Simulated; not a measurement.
# SbSe: structure types compared, part 2 of 3

Which of 2 starting structures gives the lowest energy for SbSe? Each is relaxed alike.

DFT PBE, scalar-relativistic, plane waves, PAW. Earlier steps stand in the parts before.

**7. Rough relaxation on the coarse mesh (candidate B)**


Input file input.yaml:

```yaml
crystal:
  lattice:
    - [0.0, 3.8717289285, 3.8717289285]
    - [3.8717289285, 0.0, 3.8717289285]
    - [3.8717289285, 3.8717289285, 0.0]
  atoms:
    - { symbol: Sb, position: [0.5, 0.5, 0.5] }
    - { symbol: Sb, position: [0.75, 0.75, 0.75] }
    - { symbol: Se, position: [0.0, 0.0, 0.0] }
    - { symbol: Se, position: [0.25, 0.25, 0.25] }
basis:
  ecutwfc: 420
kpoints:
  mp_grid: { grid: [4, 4, 4] }
hamiltonian:
  xc: pbe
scf:
  occupations: { method: gaussian, width: 0.1 }
  lower_state_search: "off"
output:
  forces: true
  stress: true
  eigenvalues: true
relax:
  adjacent_minimum: "off"
  f_tol: 0.04
  max_steps: 70
  cell: { stress_tol: 0.4 }
```

Command:

```console
$ dft run input.yaml --threads 1 --pin off --max-ram 2560MiB --backend cpu --events-out ev --progress --plain --runs-dir out
```

Output:

```text
Warning: RAYON_NUM_THREADS=1 ignored (pool sized by the plan → 1); use --threads N
Engine: dft, x86_64-unknown-linux-gnu
Pseudopotentials: kind: paw
Pseudopotential: Sb, paw, valence charge 15, recommended cutoff 420 eV (normal), Sb.paw
Pseudopotential: Se, paw, valence charge 16, recommended cutoff 420 eV (normal), Se.paw
Functional definition: PBE
  parameter kappa = 0.804
  parameter beta = 0.06672455060314922
  exchange = pbe_x(kappa = kappa, mu = beta*pi^2/3)
  correlation = pbe_c(beta = beta)
Crystal: 4 atoms, lattice volume = 116.077 Å³
Basis set: ecut = 420 eV, 2229 PW (Γ), exchange–correlation on 80×80×80 points (8 copies of the dense FFT grid, shifted against one another)
Bands: 38, of which v1, the nominal top of the filled ones, is band 31 counted from 1 (30 counted from 0)
Symmetry: 48 space group operations
Space group: Fd-3m (ITA 227), of the structure as read, at distance tolerance 4.9e-5 Å
k-points: 8 of 64
Non-local potential: Sb, projectors of the file, l = 0: 2, l = 1: 2, l = 2: 2, l = 3: 2
Non-local potential: Se, projectors of the file, l = 0: 2, l = 1: 2, l = 2: 3, l = 3: 1
PAW form: soft (Blöchl's): semilocal exchange-correlation on the pseudo side does not see the compensation charge
PAW one-centre angular grid: Sb, 590 points (default); XC on 64 Gauss nodes
PAW one-centre angular grid: Se, 590 points (default); XC on 64 Gauss nodes
Initial density: superposition of atomic densities (neutral atoms: chi_scale 0, normalization atom), corrected by the library's trained network
Initial wavefunctions: pseudopotential atomic-orbital guess
Functional: x = pbe(κ = 0.804, μ = 0.2195149727645171), c = pbe(β = 0.06672455060314922)
SCF iter   1: F=—  HF=-23905.488416 eV  |F-HF|=—  |Δ(HF+E_count)|=         —  Δρ=4.74e-3  dr2=8.86e-2  ethr=1.77e-3  ⟨swp⟩=10.0  Hψ=1302  notcnv=0
preconditioner: auto → Resta (q_TF=auto, 2.458 Å⁻¹)  ε∞=4.8  [insulator: Δε(μ)=0.164 eV  Ē_g=8.307 eV  σ=0.100 eV  W_gap=0.63  n_scr=26 (ndim 8)  ℏωp=16.2 eV  f_vac=0.000  D(μ)=5.04/eV (n_scr^D=50)  ε∞_Penn≈4.8]
SCF iter   2: F=—  HF=-23905.475774 eV  |F-HF|=—  |Δ(HF+E_count)|=   1.26e-2  Δρ=2.39e-3  dr2=2.41e-2  ethr=1.43e-4  ⟨swp⟩=1.0  Hψ=368  notcnv=0  defer=1
SCF iter   3: F=—  HF=-23905.471999 eV  |F-HF|=—  |Δ(HF+E_count)|=   3.77e-3  Δρ=3.62e-4  dr2=1.20e-4  ethr=3.88e-5  ⟨swp⟩=1.2  Hψ=293  notcnv=0  defer=1
SCF iter   4: F=—  HF=-23905.471907 eV  |F-HF|=—  |Δ(HF+E_count)|=   9.23e-5  Δρ=1.49e-4  dr2=1.50e-5  ethr=1.93e-7  ⟨swp⟩=2.1  Hψ=545  notcnv=0  defer=1
SCF iter   5: F=—  HF=-23905.471922 eV  |F-HF|=—  |Δ(HF+E_count)|=   1.49e-5  Δρ=6.57e-5  dr2=7.82e-6  ethr=2.42e-8  ⟨swp⟩=2.0  Hψ=462  notcnv=0  defer=1
SCF iter   6: F=—  HF=-23905.471918 eV  |F-HF|=—  |Δ(HF+E_count)|=   3.25e-6  Δρ=2.30e-5  dr2=6.83e-7  ethr=1.26e-8  ⟨swp⟩=2.6  Hψ=596  notcnv=0  defer=1
SCF iter   7: F=-23905.471918 eV  HF=-23905.471918 eV  |F-HF|=1.76e-8  |Δ(HF+E_count)|=   2.63e-7  Δρ=3.79e-6  dr2=3.30e-8  ethr=1.61e-10  ⟨swp⟩=10.6  Hψ=1330  notcnv=0
SCF 1 converged in 7 iterations: F = -23905.471918 eV  dr2 = 3.30e-8
relax step   1: F+E_penalty+E_count = -23905.47191798 eV  Δ(F+E_penalty+E_count) = +0.000e0 eV  max|allowed force component| = 4.481e-18 eV/Å  Δτ_max = 0.0000 Å  P = -7.857 GPa  Ω = 116.077 Å³  (7 SCF iters, dr2 threshold 1.00e-7 eV, accepted)
Crystal: 4 atoms, lattice volume = 99.915 Å³
Basis set: ecut = 420 eV, 1917 PW (Γ), exchange–correlation on 80×80×80 points (8 copies of the dense FFT grid, shifted against one another)
Initial density: handed on by an earlier stage of this run
Initial wavefunctions: those handed on with the density
iter 1 solved again at ethr=2.02e-4 eV; its pass at ethr=3.10e-3 eV (dr2=1.25e-1 eV) is discarded
SCF iter   1: F=—  HF=-23906.041775 eV  |F-HF|=—  |Δ(HF+E_count)|=         —  Δρ=5.93e-3  dr2=1.22e-1  ethr=2.02e-4  ⟨swp⟩=1.0  Hψ=1496  notcnv=0
preconditioner: auto → Kerker (q_TF=auto, 2.520 Å⁻¹)  [metal: Δε(μ)=0.054 eV  Ē_g=8.898 eV  σ=0.100 eV  W_gap=0.29  n_scr=26 (ndim 8)  ℏωp=17.4 eV  f_vac=0.000  D(μ)=8.24/eV (n_scr^D=112)]
SCF iter   2: F=—  HF=-23906.027917 eV  |F-HF|=—  |Δ(HF+E_count)|=   1.39e-2  Δρ=3.65e-3  dr2=4.82e-2  ethr=1.97e-4  ⟨swp⟩=1.0  Hψ=304  notcnv=0
SCF iter   3: F=—  HF=-23906.018564 eV  |F-HF|=—  |Δ(HF+E_count)|=   9.35e-3  Δρ=5.96e-4  dr2=8.07e-4  ethr=7.78e-5  ⟨swp⟩=2.0  Hψ=326  notcnv=0
SCF iter   4: F=—  HF=-23906.018569 eV  |F-HF|=—  |Δ(HF+E_count)|=   4.37e-6  Δρ=2.71e-4  dr2=8.43e-5  ethr=1.30e-6  ⟨swp⟩=2.2  Hψ=553  notcnv=0
SCF iter   5: F=—  HF=-23906.018554 eV  |F-HF|=—  |Δ(HF+E_count)|=   1.44e-5  Δρ=7.78e-5  dr2=7.05e-6  ethr=1.36e-7  ⟨swp⟩=2.0  Hψ=549  notcnv=0
SCF iter   6: F=—  HF=-23906.018553 eV  |F-HF|=—  |Δ(HF+E_count)|=   1.10e-6  Δρ=2.45e-5  dr2=4.72e-7  ethr=1.14e-8  ⟨swp⟩=2.1  Hψ=496  notcnv=0
SCF iter   7: F=-23906.018553 eV  HF=-23906.018553 eV  |F-HF|=1.03e-8  |Δ(HF+E_count)|=   2.06e-7  Δρ=3.56e-6  dr2=1.91e-8  ethr=6.45e-10  ⟨swp⟩=6.8  Hψ=1140  notcnv=0
SCF 2 converged in 7 iterations: F = -23906.018553 eV  dr2 = 1.91e-8
relax step   2: F+E_penalty+E_count = -23906.01855325 eV  Δ(F+E_penalty+E_count) = -5.466e-1 eV  max|allowed force component| = 2.197e-17 eV/Å  Δτ_max = 0.0000 Å  P = -1.990 GPa  Ω = 99.915 Å³  energy of the carried Pulay correction = +2.216e-3 eV  (7 SCF iters, dr2 threshold 4.00e-7 eV, accepted)
Crystal: 4 atoms, lattice volume = 95.418 Å³
Basis set: ecut = 420 eV, 1837 PW (Γ), exchange–correlation on 80×80×80 points (8 copies of the dense FFT grid, shifted against one another)
iter 1 solved again at ethr=2.17e-5 eV; its pass at ethr=3.10e-3 eV (dr2=1.34e-2 eV) is discarded
SCF iter   1: F=—  HF=-23906.038675 eV  |F-HF|=—  |Δ(HF+E_count)|=         —  Δρ=1.98e-3  dr2=1.29e-2  ethr=2.17e-5  ⟨swp⟩=1.1  Hψ=1466  notcnv=0
preconditioner: auto → Kerker (q_TF=auto, 2.539 Å⁻¹)  [metal: Δε(μ)=0.080 eV  Ē_g=9.140 eV  σ=0.100 eV  W_gap=0.41  n_scr=26 (ndim 8)  ℏωp=17.8 eV  f_vac=0.000  D(μ)=7.52/eV (n_scr^D=64)]
SCF iter   2: F=—  HF=-23906.037185 eV  |F-HF|=—  |Δ(HF+E_count)|=   1.49e-3  Δρ=1.24e-3  dr2=5.24e-3  ethr=2.07e-5  ⟨swp⟩=1.0  Hψ=304  notcnv=0
SCF iter   3: F=—  HF=-23906.036129 eV  |F-HF|=—  |Δ(HF+E_count)|=   1.06e-3  Δρ=1.99e-4  dr2=7.25e-5  ethr=8.46e-6  ⟨swp⟩=1.2  Hψ=308  notcnv=0
SCF iter   4: F=—  HF=-23906.036125 eV  |F-HF|=—  |Δ(HF+E_count)|=   3.63e-6  Δρ=9.17e-5  dr2=9.53e-6  ethr=1.17e-7  ⟨swp⟩=2.4  Hψ=563  notcnv=0
SCF iter   5: F=—  HF=-23906.036124 eV  |F-HF|=—  |Δ(HF+E_count)|=   1.97e-6  Δρ=2.44e-5  dr2=6.14e-7  ethr=1.54e-8  ⟨swp⟩=2.0  Hψ=549  notcnv=0
SCF iter   6: F=-23906.036123 eV  HF=-23906.036123 eV  |F-HF|=1.22e-8  |Δ(HF+E_count)|=   2.15e-7  Δρ=9.16e-6  dr2=5.56e-8  ethr=6.45e-10  ⟨swp⟩=5.6  Hψ=1093  notcnv=0
SCF 3 converged in 6 iterations: F = -23906.036123 eV  dr2 = 5.56e-8
relax step   3: F+E_penalty+E_count = -23906.03612333 eV  Δ(F+E_penalty+E_count) = -1.757e-2 eV  max|allowed force component| = 2.602e-17 eV/Å  Δτ_max = 0.0000 Å  P = +0.910 GPa  Ω = 95.418 Å³  energy of the carried Pulay correction = +2.893e-3 eV  (6 SCF iters, dr2 threshold 4.00e-7 eV, accepted)
Crystal: 4 atoms, lattice volume = 96.719 Å³
iter 1 solved again at ethr=2.63e-6 eV; its pass at ethr=3.10e-3 eV (dr2=1.63e-3 eV) is discarded
SCF iter   1: F=—  HF=-23906.039786 eV  |F-HF|=—  |Δ(HF+E_count)|=         —  Δρ=5.92e-4  dr2=1.18e-3  ethr=2.63e-6  ⟨swp⟩=2.0  Hψ=1546  notcnv=0
preconditioner: auto → Resta (q_TF=auto, 2.533 Å⁻¹)  ε∞=4.8  [insulator: Δε(μ)=0.114 eV  Ē_g=9.089 eV  σ=0.100 eV  W_gap=0.52  n_scr=26 (ndim 8)  ℏωp=17.7 eV  f_vac=0.000  D(μ)=6.52/eV (n_scr^D=64)  ε∞_Penn≈4.8]
SCF iter   2: F=—  HF=-23906.039616 eV  |F-HF|=—  |Δ(HF+E_count)|=   1.70e-4  Δρ=3.15e-4  dr2=3.41e-4  ethr=1.90e-6  ⟨swp⟩=1.0  Hψ=304  notcnv=0
SCF iter   3: F=—  HF=-23906.039544 eV  |F-HF|=—  |Δ(HF+E_count)|=   7.12e-5  Δρ=3.91e-5  dr2=1.70e-6  ethr=5.50e-7  ⟨swp⟩=1.5  Hψ=322  notcnv=0
iter 4 did not close the SCF: its close was put off for the readings that it lacked (scf_convergence_deferred on its scf_iter line)
SCF iter   4: F=-23906.039544 eV  HF=-23906.039545 eV  |F-HF|=3.20e-7  |Δ(HF+E_count)|=   3.24e-7  Δρ=1.43e-5  dr2=2.63e-7  ethr=2.74e-9  ⟨swp⟩=2.0  Hψ=559  notcnv=0
iter 5 did not close the SCF: its close was put off for the readings that it lacked (scf_convergence_deferred on its scf_iter line)
SCF iter   5: F=-23906.039545 eV  HF=-23906.039545 eV  |F-HF|=4.71e-9  |Δ(HF+E_count)|=   1.06e-7  Δρ=4.39e-6  dr2=1.80e-8  ethr=4.23e-10  ⟨swp⟩=2.0  Hψ=549  notcnv=0
SCF iter   6: F=-23906.039545 eV  HF=-23906.039545 eV  |F-HF|=7.79e-10  |Δ(HF+E_count)|=   5.50e-9  Δρ=1.19e-6  dr2=7.65e-10  ethr=2.90e-11  ⟨swp⟩=1.9  Hψ=879  notcnv=0
SCF 4 converged in 6 iterations: F = -23906.039545 eV  dr2 = 7.65e-10
relax step   4: F+E_penalty+E_count = -23906.03954470 eV  Δ(F+E_penalty+E_count) = -3.421e-3 eV  max|allowed force component| = 3.412e-17 eV/Å  Δτ_max = 0.0000 Å  P = -0.007 GPa  Ω = 96.719 Å³  energy of the carried Pulay correction = +2.694e-3 eV  (6 SCF iters, dr2 threshold 4.00e-7 eV, accepted)
Basis set: ecut = 420 eV, 1917 PW (Γ), exchange–correlation on 72×72×72 points (8 copies of the dense FFT grid, shifted against one another)
Initial wavefunctions: pseudopotential atomic-orbital guess (no wavefunctions were taken with the density)
iter 1 solved again at ethr=1.58e-7 eV; its pass at ethr=3.10e-3 eV (dr2=9.80e-5 eV) is discarded
SCF iter   1: F=—  HF=-23906.036740 eV  |F-HF|=—  |Δ(HF+E_count)|=         —  Δρ=1.38e-4  dr2=1.96e-6  ethr=1.58e-7  ⟨swp⟩=3.0  Hψ=1951  notcnv=0
preconditioner: auto → Resta (q_TF=auto, 2.533 Å⁻¹)  ε∞=4.8  [insulator: Δε(μ)=0.108 eV  Ē_g=9.086 eV  σ=0.100 eV  W_gap=0.51  n_scr=26 (ndim 8)  ℏωp=17.7 eV  f_vac=0.000  D(μ)=6.71/eV (n_scr^D=64)  ε∞_Penn≈4.8]
SCF iter   2: F=—  HF=-23906.036747 eV  |F-HF|=—  |Δ(HF+E_count)|=   6.55e-6  Δρ=7.41e-5  dr2=7.14e-7  ethr=3.17e-9  ⟨swp⟩=2.0  Hψ=553  notcnv=0
SCF iter   3: F=—  HF=-23906.036749 eV  |F-HF|=—  |Δ(HF+E_count)|=   2.49e-6  Δρ=1.84e-5  dr2=4.71e-8  ethr=1.15e-9  ⟨swp⟩=2.0  Hψ=393  notcnv=0
iter 4 did not close the SCF: its close was put off for the readings that it lacked (scf_convergence_deferred on its scf_iter line)
SCF iter   4: F=-23906.036750 eV  HF=-23906.036750 eV  |F-HF|=5.06e-10  |Δ(HF+E_count)|=   1.79e-7  Δρ=2.11e-6  dr2=2.01e-9  ethr=7.60e-11  ⟨swp⟩=2.0  Hψ=557  notcnv=0
iter 5 did not close the SCF: its close was put off for the readings that it lacked (scf_convergence_deferred on its scf_iter line)
SCF iter   5: F=-23906.036750 eV  HF=-23906.036750 eV  |F-HF|=3.27e-11  |Δ(HF+E_count)|=  6.62e-10  Δρ=2.46e-7  dr2=6.52e-11  ethr=3.24e-12  ⟨swp⟩=2.9  Hψ=567  notcnv=0
SCF iter   6: F=-23906.036750 eV  HF=-23906.036750 eV  |F-HF|=7.28e-12  |Δ(HF+E_count)|=  1.46e-11  Δρ=8.38e-8  dr2=7.15e-12  ethr=1.00e-12  ⟨swp⟩=2.1  Hψ=834  notcnv=0
SCF 5 converged in 6 iterations: F = -23906.036750 eV  dr2 = 7.15e-12
relax step   5: F+E_penalty+E_count = -23906.03674956 eV  Δ(F+E_penalty+E_count) = +2.795e-3 eV  max|allowed force component| = 4.510e-17 eV/Å  Δτ_max = 0.0000 Å  P = -0.012 GPa  Ω = 96.719 Å³  stress off target by 1.22e-2 GPa  SCF on the basis re-selected at this cell (its energy is not comparable with the rows above)  (6 SCF iters)
basis re-selected at this cell: Δ(F+E_penalty+E_count) = +2.795e-3 eV, ΔP = -0.005 GPa vs the last step (what re-selecting the basis moved, of the pressure what is left beyond the Pulay correction that the steps carried, after the strain that the cell walked since its last selection, with what the two solves' SCF thresholds leave and, on support functions, any second-order correction that the steps lacked; it is no measure of the basis error at this ecutwfc). The dense FFT grid was sized anew with the basis: this SCF ran on 36×36×36 points, the steps before it on 40×40×40, so part of this shift can come from that change (see relax.cell in the input reference). This SCF's stress stands 1.22e-2 GPa from its target on what of the cell is left free (relax.cell.stress_tol is 4.00e-1 GPa) and its largest allowed force component is 4.51e-17 eV/Å (relax.f_tol is 4.00e-2 eV/Å): within both
SCF converged after 6 iterations
Free energy (F): -23906.036750 eV
Harris-Foulkes:  -23906.036750 eV  (|F-HF|=7.28e-12)
Internal energy: -23906.003191 eV  (E = F + TS)
E sigma→0 (E₀):  -23906.019970 eV
Entropy (-TS):   -0.033558 eV (-8.390 meV/atom)
Fermi energy:    10.981913 eV
--- Per-component energies (eV) ---
  E_band       = -992.120922
  E_kinetic    = 646.538942
  E_local      = -7193.929099  (includes V_loc(G=0)·N_el)
  E_nonlocal   = -467.082309
  E_hartree    = 3479.249923
  E_xc         = -484.087855
  E_vxc        = -387.193792  (∫ρ·V_xc dr)
  E_paw        = -12971.909911  (= ΣΔE_a)
  E_vpaw       = -548.953130  (= ΣTr[D̂ρ^β])
  E_aug_tail   = -0.001186  (compensation charges beyond the density's cutoff)
  E_ewald      = -6914.781696
  E_smearing   = -0.033558  (= −TS)
  E_closure    = 0.000000  (closes the sum)
  Σ components = -23906.036750   (vs F -23906.036750, Δ=0.00e0)
--- Forces (eV/Å), atoms counted from 1 ---
  atom   1  Sb    -0.00000000    -0.00000000    -0.00000000
  atom   2  Sb     0.00000000    -0.00000000     0.00000000
  atom   3  Se     0.00000000     0.00000000     0.00000000
  atom   4  Se    -0.00000000    -0.00000000    -0.00000000
  max |Σ_I F_I| component: 1.39e-17 eV/Å
--- Stress (GPa, compression-positive) ---
       -0.012184      -0.000000      -0.000000
        0.000000      -0.012184      -0.000000
       -0.000000      -0.000000      -0.012184
  P = ⅓ Tr σ = -0.0122 GPa (-0.122 kbar)
--- Band table (eV; the first three rows and the last of 8) ---
  k-point 0: bands = ["-36.9315", "-36.9315", "-36.9315", "-36.9314", "-36.9314", "-36.9293", "-36.9293", "-36.9276", "-36.9276", "-36.9276", "-18.4837", "-18.4837", "-18.4837", "-18.4694", "-18.4694", "-18.4178", "-18.4178", "-18.4077", "-18.4077", "-18.4077", "-3.5686", "-0.5489", "1.3944", "4.8760", "7.6850", "7.6850", "7.6850", "7.8647", "7.8647", "7.8647", "8.8218", "8.8218", "8.8218", "14.6623", "14.6623", "15.0026", "15.0026", "15.0026"]
  k-point 1: bands = ["-36.9317", "-36.9317", "-36.9312", "-36.9311", "-36.9311", "-36.9296", "-36.9296", "-36.9279", "-36.9275", "-36.9275", "-18.4880", "-18.4880", "-18.4800", "-18.4630", "-18.4630", "-18.4246", "-18.4246", "-18.4116", "-18.4026", "-18.4026", "-3.1899", "-0.8663", "1.0623", "3.8079", "6.9264", "6.9655", "6.9655", "7.8840", "7.8840", "9.7182", "9.7182", "10.0119", "11.4526", "12.9322", "14.4190", "14.4190", "16.2712", "16.2712"]
  k-point 2: bands = ["-36.9318", "-36.9318", "-36.9310", "-36.9309", "-36.9309", "-36.9298", "-36.9298", "-36.9281", "-36.9274", "-36.9274", "-18.4905", "-18.4905", "-18.4758", "-18.4587", "-18.4587", "-18.4289", "-18.4289", "-18.4160", "-18.3998", "-18.3998", "-2.5293", "-1.4803", "0.6874", "3.0555", "6.8624", "6.8624", "7.2918", "7.2918", "8.7734", "8.9598", "11.3554", "11.3554", "12.4472", "13.0401", "13.0401", "14.5581", "19.4555", "19.7338"]
  k-point 7: bands = ["-36.9320", "-36.9320", "-36.9305", "-36.9305", "-36.9303", "-36.9303", "-36.9294", "-36.9294", "-36.9271", "-36.9271", "-18.4964", "-18.4964", "-18.4534", "-18.4534", "-18.4439", "-18.4439", "-18.4360", "-18.4360", "-18.3939", "-18.3939", "-1.8556", "-1.8556", "1.1712", "1.1712", "6.7044", "6.7044", "7.1974", "7.1974", "10.9051", "10.9051", "11.1782", "11.1782", "13.0521", "13.0521", "13.6286", "13.6286", "18.6759", "18.6759"]
--- Relaxed structure (4 steps of the walk, 4 accepted, 1 SCFs on fresh bases) ---
  F+E_penalty+E_count = -23906.03674956 eV   max|allowed force component| = 4.510e-17 eV/Å   (the final SCF, on the basis selected at the relaxed cell)
  cell:  # Å, volume = 96.7188 Å³
    - [-2.0699948870536603e-33, 3.6432887415937327, 3.6432887415937327]
    - [3.6432887415937327, -2.4394093620589368e-33, 3.6432887415937327]
    - [3.6432887415937327, 3.6432887415937327, -3.694144723849302e-34]
  atoms:
    - { symbol: Sb, position: [0.49999999999999994, 0.49999999999999994, 0.49999999999999994] }
    - { symbol: Sb, position: [0.75, 0.75, 0.75] }
    - { symbol: Se, position: [-2.945742483536102e-34, 2.0260075832235982e-34, 1.9819639401100423e-34] }
    - { symbol: Se, position: [0.24999999999999997, 0.24999999999999997, 0.24999999999999997] }
```

Wall time 17 s (1 thread of AMD EPYC 7R43 (Zen 3), shared host); peak memory 0.43 GiB.

The steps of the relaxation:

| step | E - E(step 1) (eV/cell) | largest force component (eV/Å) | pressure (GPa) | volume (Å³) |
| --- | --- | --- | --- | --- |
| 1 | 0.0000 | 0.0000 | -7.86 | 116.08 |
| 2 | -0.5466 | 0.0000 | -1.99 | 99.91 |
| 3 | -0.5642 | 0.0000 | 0.91 | 95.42 |
| 4 | -0.5676 | 0.0000 | -0.01 | 96.72 |
| 5 | -0.5648 | 0.0000 | -0.01 | 96.72 |

Step 1 is the start. Step 5 repeats the geometry before it on a plane-wave basis chosen anew for that cell, so its energy need not be comparable with the rows above.

Lengths and angles in the start's conventional setting:

|  | before | after | change |
| --- | --- | --- | --- |
| a (Å) | 7.743 | 7.287 | -5.9 % |
| b (Å) | 7.743 | 7.287 | -5.9 % |
| c (Å) | 7.743 | 7.287 | -5.9 % |
| volume (Å³/atom) | 29.02 | 24.18 | -16.7 % |
| shortest distance (Å) | 3.353 | 3.155 | -5.9 % |
| space group (0.01 Å) | Fd-3m | Fd-3m | same |

The run keeps the 48 symmetry operations of the start, so it could not have lowered the symmetry.

(Continued in part 3 of 3.)
